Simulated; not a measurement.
# A Zn vacancy in wurtzite ZnO, 95 atoms, charge −2, part 2 of 4

unnamed code, PAW. Earlier steps stand in the parts before.

## 3. HSE06 on the final geometry

in.yaml

```yaml
crystal:
  lattice:
    - [9.689772, 0.000000, 0.000000]
    - [0.000000, 11.188785, 0.000000]
    - [0.000000, 0.000000, 10.429038]
  atoms:
    - { symbol: Zn, position: [0.168091, 0.085230, 0.252286] }
    - { symbol: Zn, position: [0.166291, 0.083973, 0.749576] }
    - { symbol: Zn, position: [0.000143, 0.335182, 0.252784] }
    - { symbol: Zn, position: [0.000106, 0.333926, 0.747998] }
    - { symbol: Zn, position: [0.500118, 0.083314, 0.250817] }
    - { symbol: Zn, position: [0.500085, 0.083886, 0.748370] }
    - { symbol: Zn, position: [0.337956, 0.335423, 0.251280] }
    - { symbol: Zn, position: [0.334712, 0.333625, 0.743882] }
    - { symbol: Zn, position: [0.167488, 0.582423, 0.250466] }
    - { symbol: Zn, position: [0.167785, 0.582563, 0.748848] }
    - { symbol: Zn, position: [0.000101, 0.833747, 0.251310] }
    - { symbol: Zn, position: [0.000073, 0.832550, 0.751676] }
    - { symbol: Zn, position: [0.832150, 0.085200, 0.252296] }
    - { symbol: Zn, position: [0.833953, 0.083882, 0.749508] }
    - { symbol: Zn, position: [0.662456, 0.335322, 0.251202] }
    - { symbol: Zn, position: [0.665458, 0.333489, 0.743743] }
    - { symbol: Zn, position: [0.500143, 0.578770, 0.251174] }
    - { symbol: Zn, position: [0.499926, 0.582324, 0.743736] }
    - { symbol: Zn, position: [0.333518, 0.831288, 0.252176] }
    - { symbol: Zn, position: [0.333312, 0.833573, 0.749791] }
    - { symbol: Zn, position: [0.832656, 0.582390, 0.250431] }
    - { symbol: Zn, position: [0.832278, 0.582515, 0.748800] }
    - { symbol: Zn, position: [0.666612, 0.831261, 0.252151] }
    - { symbol: Zn, position: [0.666787, 0.833504, 0.749759] }
    - { symbol: Zn, position: [0.999907, 0.170130, 0.497777] }
    - { symbol: Zn, position: [0.999907, 0.167657, 0.001198] }
    - { symbol: Zn, position: [0.335365, 0.170051, 0.497714] }
    - { symbol: Zn, position: [0.333342, 0.166805, 0.999246] }
    - { symbol: Zn, position: [0.172921, 0.416128, 0.497747] }
    - { symbol: Zn, position: [0.166884, 0.416106, 0.999337] }
    - { symbol: Zn, position: [0.999856, 0.665608, 0.500948] }
    - { symbol: Zn, position: [0.999863, 0.665597, 0.001075] }
    - { symbol: Zn, position: [0.664456, 0.170067, 0.497676] }
    - { symbol: Zn, position: [0.666550, 0.166777, 0.999171] }
    - { symbol: Zn, position: [0.499964, 0.416674, 0.986709] }
    - { symbol: Zn, position: [0.335941, 0.663494, 0.498318] }
    - { symbol: Zn, position: [0.333500, 0.666436, 0.999371] }
    - { symbol: Zn, position: [0.165437, 0.917247, 0.501057] }
    - { symbol: Zn, position: [0.166620, 0.917012, 0.001695] }
    - { symbol: Zn, position: [0.826824, 0.416103, 0.497793] }
    - { symbol: Zn, position: [0.832920, 0.416095, 0.999268] }
    - { symbol: Zn, position: [0.663804, 0.663364, 0.498360] }
    - { symbol: Zn, position: [0.666259, 0.666444, 0.999274] }
    - { symbol: Zn, position: [0.499922, 0.914135, 0.499183] }
    - { symbol: Zn, position: [0.499912, 0.916553, 0.001074] }
    - { symbol: Zn, position: [0.834273, 0.917201, 0.501017] }
    - { symbol: Zn, position: [0.833181, 0.917020, 0.001738] }
    - { symbol: O, position: [0.000138, 0.167321, 0.190263] }
    - { symbol: O, position: [0.000111, 0.166805, 0.688758] }
    - { symbol: O, position: [0.334207, 0.165262, 0.187369] }
    - { symbol: O, position: [0.332668, 0.164608, 0.688609] }
    - { symbol: O, position: [0.166102, 0.417258, 0.187348] }
    - { symbol: O, position: [0.165771, 0.417108, 0.688626] }
    - { symbol: O, position: [0.000081, 0.667240, 0.190055] }
    - { symbol: O, position: [0.000050, 0.666732, 0.690574] }
    - { symbol: O, position: [0.666064, 0.165160, 0.187281] }
    - { symbol: O, position: [0.667590, 0.164519, 0.688573] }
    - { symbol: O, position: [0.500146, 0.416770, 0.178373] }
    - { symbol: O, position: [0.500150, 0.416769, 0.713570] }
    - { symbol: O, position: [0.331992, 0.666778, 0.187353] }
    - { symbol: O, position: [0.332024, 0.668433, 0.688924] }
    - { symbol: O, position: [0.166947, 0.917221, 0.190640] }
    - { symbol: O, position: [0.165657, 0.916556, 0.691071] }
    - { symbol: O, position: [0.834196, 0.417239, 0.187265] }
    - { symbol: O, position: [0.834456, 0.417070, 0.688611] }
    - { symbol: O, position: [0.668201, 0.666749, 0.187265] }
    - { symbol: O, position: [0.668045, 0.668341, 0.688938] }
    - { symbol: O, position: [0.500083, 0.915395, 0.190130] }
    - { symbol: O, position: [0.500087, 0.916269, 0.689564] }
    - { symbol: O, position: [0.833256, 0.917170, 0.190662] }
    - { symbol: O, position: [0.834491, 0.916471, 0.691026] }
    - { symbol: O, position: [0.164841, 0.081988, 0.440626] }
    - { symbol: O, position: [0.165479, 0.082786, 0.939341] }
    - { symbol: O, position: [0.999913, 0.336242, 0.440697] }
    - { symbol: O, position: [0.999927, 0.333017, 0.937829] }
    - { symbol: O, position: [0.499951, 0.080445, 0.439788] }
    - { symbol: O, position: [0.499908, 0.082310, 0.938175] }
    - { symbol: O, position: [0.320432, 0.325747, 0.431359] }
    - { symbol: O, position: [0.329670, 0.331133, 0.937969] }
    - { symbol: O, position: [0.165493, 0.584570, 0.439503] }
    - { symbol: O, position: [0.166054, 0.583594, 0.938487] }
    - { symbol: O, position: [0.999888, 0.832385, 0.440433] }
    - { symbol: O, position: [0.999897, 0.833032, 0.941172] }
    - { symbol: O, position: [0.835073, 0.081919, 0.440629] }
    - { symbol: O, position: [0.834413, 0.082753, 0.939282] }
    - { symbol: O, position: [0.679459, 0.325676, 0.431327] }
    - { symbol: O, position: [0.670158, 0.331098, 0.937873] }
    - { symbol: O, position: [0.499812, 0.599766, 0.430841] }
    - { symbol: O, position: [0.499849, 0.587349, 0.937830] }
    - { symbol: O, position: [0.330527, 0.835096, 0.440631] }
    - { symbol: O, position: [0.332707, 0.834382, 0.939466] }
    - { symbol: O, position: [0.834239, 0.584484, 0.439470] }
    - { symbol: O, position: [0.833696, 0.583576, 0.938443] }
    - { symbol: O, position: [0.669202, 0.834961, 0.440612] }
    - { symbol: O, position: [0.667098, 0.834394, 0.939443] }
  symmetry: { detect: false }
kpoints:
  mp_grid: { grid: [1, 1, 1], shift: [0.25, 0.25, 0.25] }
hamiltonian:
  xc: hse06
total_charge: -2
scf:
  occupations: { method: fermi_dirac, width: 0.01 }
output:
  forces: true
  eigenvalues: true
  populations: true
  charged_corrections: { epsilon: 8.3 }
  eigenstates: { kpoints: [[0.25, 0.25, 0.25]], e_range: [-6.0, 6.0], localisation: true }
```

The run is started by

```console
dft run in.yaml --threads 4 --pin off --max-ram 61750MiB --runs-dir r --events-out ev --progress --plain --backend cuda --devices 0, --max-vram 37GiB
```

Log:

```text
Pseudopotentials: kind: paw
Functional definition: HSE06
  parameter a = 0.25
  parameter omega = 0.11/bohr
  exchange = pbe_x - a*pbe_x_sr(omega) + a*exact_x_sr(omega)
  correlation = pbe_c
Crystal: 95 atoms, lattice volume = 1130.683 Å³
Basis set: ecut = 420 eV, 22135 PW (Γ), exchange–correlation on 144×150×144 points (8 copies of the dense FFT grid, shifted against one another)
Bands: 522, of which v1, the nominal top of the filled ones, is band 427 counted from 1 (426 counted from 0)
Symmetry: 1 space group operations
k-points: 1
Non-local potential: Zn, projectors of the file, l = 0: 2, l = 1: 2, l = 2: 3, l = 3: 1
Non-local potential: O, projectors of the file, l = 0: 2, l = 1: 2, l = 2: 1
PAW form: soft (Blöchl's): semilocal exchange-correlation on the pseudo side does not see the compensation charge
PAW frozen core: Zn, regenerated for the run's functional, and the local potential with it (the file was generated under x = pbe(κ = 0.804, μ = 0.2195149727645171), c = pbe(β = 0.06672455060314922))
PAW frozen core: O, regenerated for the run's functional, and the local potential with it (the file was generated under x = pbe(κ = 0.804, μ = 0.2195149727645171), c = pbe(β = 0.06672455060314922))
PAW one-centre angular grid: Zn, 590 points (default); XC on 64 Gauss nodes
PAW one-centre angular grid: O, 110 points (default); XC on 96 Gauss nodes
Initial density: superposition of atomic densities (neutral atoms scaled as one to the charged cell's electrons: chi_scale 0, normalization atom), corrected by the library's trained network
Initial wavefunctions: pseudopotential atomic-orbital guess
Functional: x = pbe(κ = 0.804, μ = 0.2195149727645171), c = pbe(β = 0.06672455060314922), warm-up for x = pbe(κ = 0.804, μ = 0.2195149727645171) + 0.25 (exact − pbe) at short range (hse, ω = 0.20786987370883472 Å⁻¹), c = pbe(β = 0.06672455060314922); HSE06 as pw.x's `hse` composes it (authors' and Libxc's form: `xc: wpbeh`)
SCF iter   1: F=—  HF=-183229.455697 eV  |F-HF|=—  |Δ(HF+E_count)|=         —  Δρ=9.47e-3  dr2=6.29e-1  ethr=1.77e-3  ⟨swp⟩=9.0  Hψ=2386  notcnv=0
preconditioner: auto → none  [insulator: Δε(μ)=1.620 eV  Ē_g=12.630 eV  σ=0.010 eV  W_gap=1.00  n_scr=336 (ndim 8)  ℏωp=32.3 eV  f_vac=0.046  D(μ)=0.00/eV (n_scr^D=0)]
SCF iter   2: F=—  HF=-183229.272485 eV  |F-HF|=—  |Δ(HF+E_count)|=   1.83e-1  Δρ=2.40e-3  dr2=7.27e-2  ethr=7.36e-5  ⟨swp⟩=8.0  Hψ=1656  notcnv=0  defer=2
SCF iter   3: F=—  HF=-183229.237507 eV  |F-HF|=—  |Δ(HF+E_count)|=   3.50e-2  Δρ=1.53e-3  dr2=2.96e-2  ethr=8.51e-6  ⟨swp⟩=8.0  Hψ=1670  notcnv=0  defer=2
SCF iter   4: F=—  HF=-183229.234540 eV  |F-HF|=—  |Δ(HF+E_count)|=   2.97e-3  Δρ=7.80e-4  dr2=5.87e-3  ethr=3.47e-6  ⟨swp⟩=8.0  Hψ=1334  notcnv=0  defer=1
iter 5 solved again at ethr=4.17e-8 eV; its pass at ethr=6.88e-7 eV (dr2=3.56e-4 eV) is discarded
SCF iter   5: F=—  HF=-183229.235681 eV  |F-HF|=—  |Δ(HF+E_count)|=   1.14e-3  Δρ=2.12e-4  dr2=3.55e-4  ethr=4.17e-8  ⟨swp⟩=4.0  Hψ=2412  notcnv=0  defer=2
SCF iter   6: F=—  HF=-183229.238008 eV  |F-HF|=—  |Δ(HF+E_count)|=   2.33e-3  Δρ=4.74e-4  dr2=2.22e-3  ethr=4.15e-8  ⟨swp⟩=7.0  Hψ=1572  notcnv=0  defer=1
SCF iter   7: F=-183229.237626 eV  HF=-183229.237736 eV  |F-HF|=1.10e-4  |Δ(HF+E_count)|=   2.72e-4  Δρ=9.28e-5  dr2=7.81e-5  ethr=4.15e-8  ⟨swp⟩=5.0  Hψ=1490  notcnv=0
SCF 1 stopped early in 7 iterations: F = -183229.237626 eV  dr2 = 7.81e-5
Initial density: handed on by an earlier stage of this run
Initial wavefunctions: those handed on with the density
Functional: x = pbe(κ = 0.804, μ = 0.2195149727645171) + 0.25 (exact − pbe) at short range (hse, ω = 0.20786987370883472 Å⁻¹), c = pbe(β = 0.06672455060314922); HSE06 as pw.x's `hse` composes it (authors' and Libxc's form: `xc: wpbeh`)
Exchange kernel: α = 0.2500, screened, ω = 0.2079 Å⁻¹, Wigner–Seitz truncation, v(0) = 922.7512 eV·Å³, q-mesh 1×1×1, nearest image of the exchange supercell L = 9.69 Å, pair-density grid 48×54×50, without the augmentation charges, whose exchange is taken in its separable form (sized by the pseudopotential files, 72×75×72 at the most), smooth part of the exchange summed in real space on grids 54×60 [...]
Frozen-core exchange: fock
SCF iter   1: F=—  HF=-183224.100497 eV  |F-HF|=—  |Δ(HF+E_count)|=         —  Δρ=2.64e-2  dr2=4.33e0  ethr=9.15e-8  ⟨swp⟩=16.0  Hψ=3459  notcnv=0
preconditioner: auto → none  [insulator: Δε(μ)=3.278 eV  Ē_g=15.761 eV  σ=0.010 eV  W_gap=1.00  n_scr=336 (ndim 8)  ℏωp=32.3 eV  f_vac=0.042  D(μ)=0.00/eV (n_scr^D=0)]
SCF iter   2: F=—  HF=-183222.753439 eV  |F-HF|=—  |Δ(HF+E_count)|=    1.35e0  Δρ=4.68e-3  dr2=1.89e-1  ethr=9.15e-8  ⟨swp⟩=6.0  Hψ=2592  notcnv=0
[... 1 line left out ...]
SCF iter   4: F=—  HF=-183223.099324 eV  |F-HF|=—  |Δ(HF+E_count)|=   3.04e-2  Δρ=2.23e-3  dr2=2.50e-2  ethr=9.15e-8  ⟨swp⟩=5.0  Hψ=2034  notcnv=0
SCF iter   5: F=—  HF=-183223.131981 eV  |F-HF|=—  |Δ(HF+E_count)|=   3.27e-2  Δρ=1.38e-3  dr2=1.72e-2  ethr=9.15e-8  ⟨swp⟩=5.0  Hψ=2092  notcnv=0
SCF iter   6: F=—  HF=-183223.129296 eV  |F-HF|=—  |Δ(HF+E_count)|=   2.68e-3  Δρ=9.46e-4  dr2=1.13e-2  ethr=9.15e-8  ⟨swp⟩=5.0  Hψ=2079  notcnv=0
SCF iter   7: F=-183223.126294 eV  HF=-183223.126361 eV  |F-HF|=6.76e-5  |Δ(HF+E_count)|=   2.93e-3  Δρ=8.66e-5  dr2=1.12e-4  ethr=9.15e-8  ⟨swp⟩=5.0  Hψ=1674  notcnv=0
SCF 2 stopped early in 7 iterations: F = -183223.126294 eV  dr2 = 1.12e-4
  Residual-converged pass: ⟨swp⟩=4.0  Hψ=1467  notcnv=0  max |occ|·‖R‖ = 5.1e-6 eV (tolerance 6.7e-6 eV)  dr2=1.11e-4  dr2_onsite=4.96e-6  max |Δocc| = 0.0e0
hybrid outer 1: dexx = +5.882e-1 eV, tail = 1.61e-3 eV
SCF iter   1: F=—  HF=-183223.101062 eV  |F-HF|=—  |Δ(HF+E_count)|=         —  Δρ=7.01e-5  dr2=4.78e-5  ethr=9.40e-7  ⟨swp⟩=9.0  Hψ=1225  notcnv=0
preconditioner: auto → none  [insulator: Δε(μ)=3.138 eV  Ē_g=15.514 eV  σ=0.010 eV  W_gap=1.00  n_scr=336 (ndim 8)  ℏωp=32.3 eV  f_vac=0.053  D(μ)=0.00/eV (n_scr^D=0)]
SCF iter   2: F=—  HF=-183223.101132 eV  |F-HF|=—  |Δ(HF+E_count)|=   6.95e-5  Δρ=2.56e-5  dr2=8.42e-6  ethr=4.98e-9  ⟨swp⟩=5.0  Hψ=1920  notcnv=0
SCF iter   3: F=—  HF=-183223.101130 eV  |F-HF|=—  |Δ(HF+E_count)|=   1.99e-6  Δρ=1.04e-5  dr2=6.96e-7  ethr=6.95e-10  ⟨swp⟩=4.0  Hψ=1340  notcnv=0
SCF iter   4: F=—  HF=-183223.101133 eV  |F-HF|=—  |Δ(HF+E_count)|=   2.59e-6  Δρ=9.54e-6  dr2=8.24e-7  ethr=5.87e-11  ⟨swp⟩=9.0  Hψ=1779  notcnv=0  defer=5
SCF iter   5: F=—  HF=-183223.101132 eV  |F-HF|=—  |Δ(HF+E_count)|=   1.39e-7  Δρ=4.86e-6  dr2=2.56e-7  ethr=5.87e-11  ⟨swp⟩=7.0  Hψ=1399  notcnv=0
SCF iter   6: F=-183223.101132 eV  HF=-183223.101132 eV  |F-HF|=7.25e-9  |Δ(HF+E_count)|=   6.69e-8  Δρ=1.12e-6  dr2=1.32e-8  ethr=2.91e-11  ⟨swp⟩=4.0  Hψ=1042  notcnv=0
SCF 3 converged in 6 iterations: F = -183223.101132 eV  dr2 = 1.32e-8
  Residual-converged pass: ⟨swp⟩=3.0  Hψ=1316  notcnv=0  max |occ|·‖R‖ = 1.5e-6 eV (tolerance 3.1e-6 eV)  dr2=1.07e-8  dr2_onsite=1.55e-9  max |Δocc| = 0.0e0
[... from here the SCF cycle lines were not kept, up to the last twenty ...]
hybrid outer 2: dexx = +3.203e-5 eV, tail = 2.75e-7 eV, Δε = 4.88e-3 eV (about 8.20e-5 eV left of the loop's levels), ΔF = 5.63e-3 eV/Å (tail 9.89e-4)
NSCF: frozen V_eff on 1 k-points
hybrid SCF converged: 2 outer / 13 inner (+7 warm-up), last move |dexx| = 3.20e-5 eV, tail = 2.75e-7 eV
Stability not checked: this state was not tested for a lower state beside it, because the functional holds exact exchange (a hybrid, or Hartree-Fock), whose exchange loop this test does not read (fock_operator; see scf.lower_state_search)
Free energy (F): -183223.101128 eV
Harris-Foulkes:  -183223.101128 eV  (|F-HF|=7.25e-9)
Internal energy: -183223.101128 eV  (E = F + TS)
E sigma→0 (E₀):  -183223.101128 eV
Fermi energy:    7.729437 eV
--- Per-component energies (eV) ---
  E_band       = -285.161646
  E_kinetic    = 14623.247836
  E_local      = -96248.274822  (includes V_loc(G=0)·N_el)
  E_nonlocal   = 31583.688478
  E_hartree    = 39868.089254
  E_xc         = -7927.398882
  E_vxc        = -5520.063720  (∫ρ·V_xc dr)
  E_exx        = -2908.648969  (= α·E_x^exact, valence–valence)
  E_paw        = -92992.590820  (= ΣΔE_a)
  E_vpaw       = -18642.728485  (= ΣTr[D̂ρ^β])
  E_aug_tail   = 0.100220  (compensation charges beyond the density's cutoff)
  E_ewald      = -69250.145109
  E_core_change = 28.831664  (= ΣΔE_core)
  E_smearing   = -0.000000  (= −TS)
  E_closure    = 0.000022  (closes the sum)
  E_deformation_potential = -27.997689  (in the stress; not in F)
  Σ components = -183223.101128   (vs F -183223.101128, Δ=0.00e0)
--- Forces (eV/Å), atoms counted from 1 ---
  atom   1  Zn     0.01342475     0.01156752    -0.01008546
  atom   2  Zn     0.01713426     0.01370384    -0.03468181
  atom   3  Zn     0.00108002     0.00536427    -0.00164534
  atom   4  Zn     0.00072322     0.02213070    -0.04003638
  atom   5  Zn    -0.00172319     0.01684879     0.00340061
  atom   6  Zn     0.00027333     0.01860426    -0.03902803
  atom   7  Zn     0.00821777     0.00655614     0.03288112
  atom   8  Zn     0.04176292     0.02280472    -0.05046546
  atom   9  Zn     0.00976069    -0.00419713     0.01117745
  atom  10  Zn     0.01308098    -0.01266048    -0.03694469
  atom  11  Zn     0.00097554    -0.00904656    -0.00755603
  atom  12  Zn     0.00006387    -0.00691721    -0.02798629
  atom  13  Zn    -0.01000345     0.01019758    -0.01175979
  atom  14  Zn    -0.01664466     0.01366509    -0.03356070
  atom  15  Zn    -0.01577559     0.00924571     0.02716272
  atom  16  Zn    -0.03833711     0.02780356    -0.04378014
  atom  17  Zn    -0.00390449    -0.01386764     0.02796822
  atom  18  Zn     0.00515017    -0.04759718    -0.04173234
  atom  19  Zn     0.00716396    -0.00868055    -0.00531069
  atom  20  Zn     0.00361025    -0.01880753    -0.03234235
  atom  21  Zn    -0.00774159    -0.00302275     0.01046932
  atom  22  Zn    -0.01182326    -0.01142966    -0.03510106
  atom  23  Zn    -0.00645864    -0.00978847    -0.00566558
  atom  24  Zn    -0.00156871    -0.01903485    -0.03212976
  atom  25  Zn     0.00357355     0.01508752     0.00047799
  atom  26  Zn     0.00280759     0.00631142    -0.02666863
  atom  27  Zn     0.01941981     0.05046799    -0.01287617
  atom  28  Zn     0.00369297     0.01474879    -0.01066328
  atom  29  Zn     0.02936343    -0.00357970    -0.01372036
  atom  30  Zn     0.01417226    -0.00466941    -0.01305371
  atom  31  Zn     0.00048953    -0.02465675    -0.03453669
  atom  32  Zn     0.00106504    -0.00333994    -0.02224612
  atom  33  Zn    -0.01493757     0.03968222    -0.00913067
  atom  34  Zn    -0.00399116     0.01432956    -0.01254100
  atom  35  Zn    -0.00052917    -0.00088003    -0.00093182
  atom  36  Zn     0.01826100    -0.03284599    -0.01495136
  atom  37  Zn     0.01221614    -0.00784211    -0.01372566
  atom  38  Zn     0.01675250    -0.00176962    -0.01114734
  atom  39  Zn     0.00409491     0.00483545    -0.01775998
  atom  40  Zn    -0.01773760    -0.00228006    -0.01413686
  atom  41  Zn    -0.01153507    -0.00565728    -0.01579236
  atom  42  Zn    -0.02232812    -0.03290806    -0.01652971
  atom  43  Zn    -0.01131783    -0.00939939    -0.01356785
  atom  44  Zn    -0.00064470     0.01915165    -0.01331133
  atom  45  Zn    -0.00028432     0.00053167    -0.02276061
  atom  46  Zn    -0.01436722    -0.00551135    -0.01084905
  atom  47  Zn    -0.00187707     0.00280276    -0.02075418
  atom  48  O     -0.00486738    -0.01121376     0.00750013
  atom  49  O     -0.00184083    -0.01616455     0.03015034
  atom  50  O     -0.00191175    -0.03588604    -0.00540921
  atom  51  O     -0.01590315    -0.04141434     0.04813952
  atom  52  O     -0.02347049     0.01752299    -0.00935685
  atom  53  O     -0.03208454     0.00932318     0.04663412
  atom  54  O     -0.00197065     0.00922110    -0.00416555
  atom  55  O     -0.00214987     0.01994561     0.03469956
  atom  56  O      0.00035850    -0.03068019    -0.00196290
  atom  57  O      0.01075690    -0.04152401     0.04593817
  atom  58  O      0.00460329    -0.00193084    -0.01550347
  atom  59  O     -0.00536049    -0.00145100     0.07628348
  atom  60  O     -0.02915555     0.01518428    -0.00577716
  atom  61  O     -0.03098147     0.03154675     0.04815622
  atom  62  O     -0.01185351    -0.00257824     0.00754871
  atom  63  O     -0.01178599    -0.00033299     0.02819477
  atom  64  O      0.01861531     0.01598445    -0.00582937
  atom  65  O      0.02639153     0.00865969     0.04689244
  atom  66  O      0.02672097     0.01702952    -0.00338359
  atom  67  O      0.02511693     0.03381747     0.04802128
  atom  68  O     -0.00064710    -0.00225474     0.00327268
  atom  69  O     -0.00243871    -0.00474108     0.02963958
  atom  70  O      0.00602174     0.00001005     0.00756838
  atom  71  O      0.00702808     0.00109688     0.02860793
  atom  72  O     -0.02093877    -0.02963955    -0.00148768
  atom  73  O     -0.01030189    -0.01254525     0.02688005
  atom  74  O     -0.00278882    -0.02526978    -0.01054902
  atom  75  O     -0.00000670    -0.01145296     0.03034972
  atom  76  O     -0.00040748    -0.04390102    -0.02215537
  atom  77  O      0.00241037    -0.01336021     0.02785212
  atom  78  O     -0.06346254    -0.03694787    -0.00767441
  atom  79  O     -0.01208080    -0.00741995     0.02811505
  atom  80  O     -0.02651681     0.02103124    -0.02007732
  atom  81  O     -0.00809743     0.00839271     0.02692129
  atom  82  O      0.00032468     0.02444719     0.00508080
  atom  83  O      0.00023773     0.00260719     0.02530743
  atom  84  O      0.01544595    -0.02408154    -0.00256238
  atom  85  O      0.00982878    -0.01256555     0.02772391
  atom  86  O      0.06086110    -0.03300550    -0.01264109
  atom  87  O      0.01627165    -0.00910208     0.03177090
  atom  88  O      0.00674049     0.06000948    -0.00869983
  atom  89  O      0.00168547     0.02017060     0.03158433
  atom  90  O     -0.00423512     0.01584323    -0.00212195
  atom  91  O     -0.00339132     0.00924967     0.02517353
  atom  92  O      0.02885221     0.02484813    -0.01947495
  atom  93  O      0.01032053     0.00889920     0.02780061
  atom  94  O      0.00943635     0.01939591    -0.00179964
  atom  95  O      0.00563662     0.00910809     0.02541678
  max |Σ_I F_I| component: 1.34e-3 eV/Å
--- Charged-cell corrections in eV (Makov–Payne, q = -2.000 e, ε = 8.300) ---
  F (periodic)     = -183223.101128  (uncorrected; the corrections below are reported, never added to it)
  E_corr1          = +0.940003  (monopole, q²α_M/2εL)
  F Makov-Payne    = -183222.161125  (F + E_corr1; no measured alignment; for a localised charge, not one spread in a band: unchecked)
--- Band table (eV) ---
  k-point 0: bands = [... 415 lower levels ..., "5.4441", "5.4651", "5.4889", "5.5164", "5.5375", "5.5811", "5.6518", "5.7037", "5.7311", "5.9265", "6.0223", "6.1609", "9.2979", "10.4826", "10.6713", "10.7800", "11.5161", "11.5846", "11.7283", "12.0374", "12.2660", "12.3287", "12.6004", "12.7096", ... 83 higher levels ...]
--- Löwdin populations: 95 sites ---
  site symbol       q [e]
     0     Zn     10.5323
     1     Zn     10.5286
[... 5 atoms left out ...]
     7     Zn     10.5236
[... 6 atoms left out ...]
    14     Zn     10.5286
[... 1 atom left out ...]
    16     Zn     10.5276
    17     Zn     10.5236
[... 17 atoms left out ...]
    35     Zn     10.5249
[... 22 atoms left out ...]
    58      O      7.3217
[... 18 atoms left out ...]
    77      O      7.3159
[... 7 atoms left out ...]
    85      O      7.3158
[... 1 atom left out ...]
    87      O      7.3181
[... 7 atoms left out ...]
  spilling = 0.009298 (of n_electrons = 854.000000)
```

Run time: 84 s. Hardware: 1 × NVIDIA H100 80GB HBM3 with 4 threads of AMD EPYC 7R13, shared host; peak host memory 4.2 GiB.

Spacing of the frontier levels at the single k point (¼, ¼, ¼): 3.14 eV (6.161 to 9.298 eV). This point lies off Γ, so the spacing can exceed the gap by much.

Frontier states and how far they spread:

```tsv
level (eV)	spin	filling	atoms sharing it	main element	its share	largest atom
-0.58	both	2.00	35.4	O	0.73	O59 (0.11)
-0.51	both	2.00	17.6	O	0.77	O86 (0.16)
-0.46	both	2.00	33.1	O	0.75	–
-0.43	both	2.00	37.7	O	0.75	–
-0.23	both	2.00	6.8	O	0.83	O59 (0.33)
-0.14	both	2.00	7.6	O	0.82	O88 (0.32)
0.00	both	2.00	6.9	O	0.83	O86 (0.30)
3.14	both	0.00	92.9	O	0.52	–
```

Forces by HSE06 reach 0.08 eV/Å at most on these atoms (on O59).

(Part 2 of 4 ends here.)
